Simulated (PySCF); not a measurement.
# AlICl2 (SMILES [Cl][Al]([Cl])[I]): levels of theory compared

Wanted: a comparison of 6 runs (HF/STO-3G, HF/3-21G, HF/def2-SVP, PBE0/def2-SVP, CCSD(T)/STO-3G, CCSD(T)/3-21G) of AlICl2. 

The calculation is run with PySCF 2.14.0.

## Step 1: The molecule

The species is AlICl2 (4 atoms), meant as a singlet with charge 0. SMILES: `[Cl][Al]([Cl])[I]`. The shape comes from GFN2-xTB, which is rough for such elements, and wasn't checked as a minimum.

Bond lengths: Al1–Cl2 2.019 Å, Al1–Cl3 2.020 Å, Al1–I4 2.516 Å. Angles: Cl2–Al1–Cl3 123.8°, Cl2–Al1–I4 118.2°, Cl3–Al1–I4 118.0°.

## Step 2: Energy and gradient at HF/STO-3G (run 1)

File input.py:

```python
from pyscf import gto, scf

molecule = gto.M(
    atom='''
Al   0.078920   0.131170   0.001090
Cl   2.096220   0.040170   0.011840
Cl  -0.967220   1.859250  -0.018290
I   -1.207920  -2.030590   0.005360
''',
    basis='sto-3g',
    charge=0,
    max_memory=1860,
    verbose=4,
)

mf = scf.RHF(molecule)
mf.conv_tol = 1e-10
mf.kernel()
if not mf.converged:
    mf = mf.newton().run(mf.mo_coeff, mf.mo_occ)

e_final = mf.e_tot
print('Final energy', e_final)
grad = mf.nuc_grad_method().kernel()
dip = mf.dip_moment()
pop, q = mf.mulliken_pop()
```

Command:

```sh
$ OMP_NUM_THREADS=1 python input.py
```

What it wrote:

```text
PySCF version 2.14.0

[... 54 lines left out ...]
converged SCF energy = -7999.12029029336
Final energy -7999.120290293356
[... 10 lines left out ...]
Dipole moment(X, Y, Z, Debye):  0.23132,  0.37198,  0.01241
[... 59 lines left out ...]
charge of    3I =     -0.26658
```

Wall time 4.5 s (1 thread of Intel Xeon at 2.70GHz, shared host); peak memory 0.12 GiB.

## Step 3: Energy and forces at HF/3-21G (run 2)

File input.xyz:

```xyz
4
AlCl2I
Al     0.078920     0.131170     0.001090
Cl     2.096220     0.040170     0.011840
Cl    -0.967220     1.859250    -0.018290
I     -1.207920    -2.030590     0.005360
```

File run.py:

```python
import pyscf.grad
from pyscf import gto, scf

mol = gto.M(
    atom='input.xyz',
    verbose=4,
    basis='3-21g',
    spin=0,
    max_memory=1860,
)

calc0 = scf.RHF(mol)
calc0.conv_tol = 1e-10
calc0.kernel()
if not calc0.converged:
    calc0 = calc0.newton().run(calc0.mo_coeff, calc0.mo_occ)

e_tot = calc0.e_tot
print(f'total energy: {e_tot:.8f} hartree')
grad = calc0.Gradients().kernel()
dip = calc0.dip_moment()
pop, q = calc0.mulliken_pop()
```

Command:

```sh
$ OMP_NUM_THREADS=1 python run.py
```

What it wrote:

```text
PySCF version 2.14.0

[... 58 lines left out ...]
converged SCF energy = -8042.67173656274
total energy: -8042.67173656 hartree
[... 10 lines left out ...]
Dipole moment(X, Y, Z, Debye): -0.04684, -0.09371,  0.01119
[... 75 lines left out ...]
charge of    3I =     -0.26399
```

Wall time 7.2 s (1 thread of Intel Xeon at 2.70GHz, shared host); peak memory 0.14 GiB.

Runs 3 to 5 aren't shown in full; the table further down has their settings and results.

## Step 4: The energy at CCSD(T)/3-21G (run 6)

File job.py:

```python
from pyscf import gto, cc

mol = gto.Mole()
mol.atom = '''
Al       0.078920       0.131170       0.001090
Cl       2.096220       0.040170       0.011840
Cl      -0.967220       1.859250      -0.018290
I       -1.207920      -2.030590       0.005360
'''
mol.max_memory = 1860
mol.basis = '3-21g'
mol.verbose = 4
mol.build()

myscf = mol.RHF()
myscf.conv_tol = 1e-10
myscf.kernel()
if not myscf.converged:
    myscf = myscf.newton().run(myscf.mo_coeff, myscf.mo_occ)

mycc = cc.CCSD(myscf, frozen=33)
mycc.kernel()
e_t = mycc.ccsd_t()
e_final = mycc.e_tot + e_t
print(f'total energy: {e_final:.8f} hartree')
dip = myscf.dip_moment()
pop, q = myscf.mulliken_pop()
```

Command:

```sh
$ OMP_NUM_THREADS=1 python job.py
```

What it wrote:

```text
PySCF version 2.14.0

[... 58 lines left out ...]
converged SCF energy = -8042.67173656274
[... 12 lines left out ...]
Init t2, MP2 energy = -8042.81442555968  E_corr(MP2) -0.142688996930316
[... 9 lines left out ...]
CCSD converged
[... 2 lines left out ...]
total energy: -8042.83669892 hartree
Dipole moment(X, Y, Z, Debye): -0.04684, -0.09371,  0.01119
[... 75 lines left out ...]
charge of    3I =     -0.26399
```

Run time: 3.6 s. Hardware: 1 thread of Intel Xeon at 2.70GHz, shared host; peak memory 0.17 GiB.

## Step 5: Overview of the runs

| run | level | core potential | integration grid | task | energy (Eh) | dipole moment (D) of the reference | HOMO energy (eV) | LUMO energy (eV) | wall time |
| --- | --- | --- | --- | --- | --- | --- | --- | --- | --- |
| 1 | HF/STO-3G | – | – | gradient | -7999.120290 | 0.44 | -8.01 | 5.57 | 4.5 s |
| 2 | HF/3-21G | – | – | gradient | -8042.671737 | 0.11 | -10.72 | 0.86 | 7.2 s |
| 3 | HF/def2-SVP (core potential) | def2-svp | – | gradient | -1457.417492 | 0.68 | -10.41 | 1.68 | 8.1 s |
| 4 | PBE0/def2-SVP (core potential) | def2-svp | 5 | gradient | -1459.961727 | 0.48 | -7.89 | -1.35 | 30 s |
| 5 | CCSD(T)/STO-3G | – | – | energy | -7999.162392 | 0.44 | -8.01 | 5.57 | 2.3 s |
| 6 | CCSD(T)/3-21G | – | – | energy | -8042.836699 | 0.11 | -10.72 | 0.86 | 3.6 s |

## Step 6: Summary of results

```
                                           quantity           value
                                run 6: total energy  -8042.83670 Eh
        run 6: dipole moment (Hartree–Fock density)          0.11 D
         run 6: HOMO energy (Hartree–Fock orbitals)       -10.72 eV
         run 6: LUMO energy (Hartree–Fock orbitals)         0.86 eV
       run 6: HOMO–LUMO gap (Hartree–Fock orbitals)        11.58 eV
run 6: correlation energy (33 core orbitals frozen)      -165.0 mEh
                              run 6: (T) correction       -3.41 mEh
                               run 6: T1 diagnostic           0.010
```

Among the runs that give it from their own density at one geometry, the dipole moment runs from 0.11 D (HF/3-21G) to 0.68 D (HF/def2-SVP). The two ends differ in basis and treatment of relativity. Among the like runs compared (one geometry, species and surroundings), the HOMO–LUMO gap runs from 6.53 eV (PBE0/def2-SVP) to 13.58 eV (HF/STO-3G). The two ends differ in method and basis and treatment of relativity. Some runs of one species differ in core potentials or relativity; totals across that change don't compare. In runs 1, 5 the basis is minimal, so dipoles, gaps and forces are rough. In runs 1, 2, 5, 6 relativity is left out where basis or elements ask for it. All runs together took 56 s, the longest 30 s.
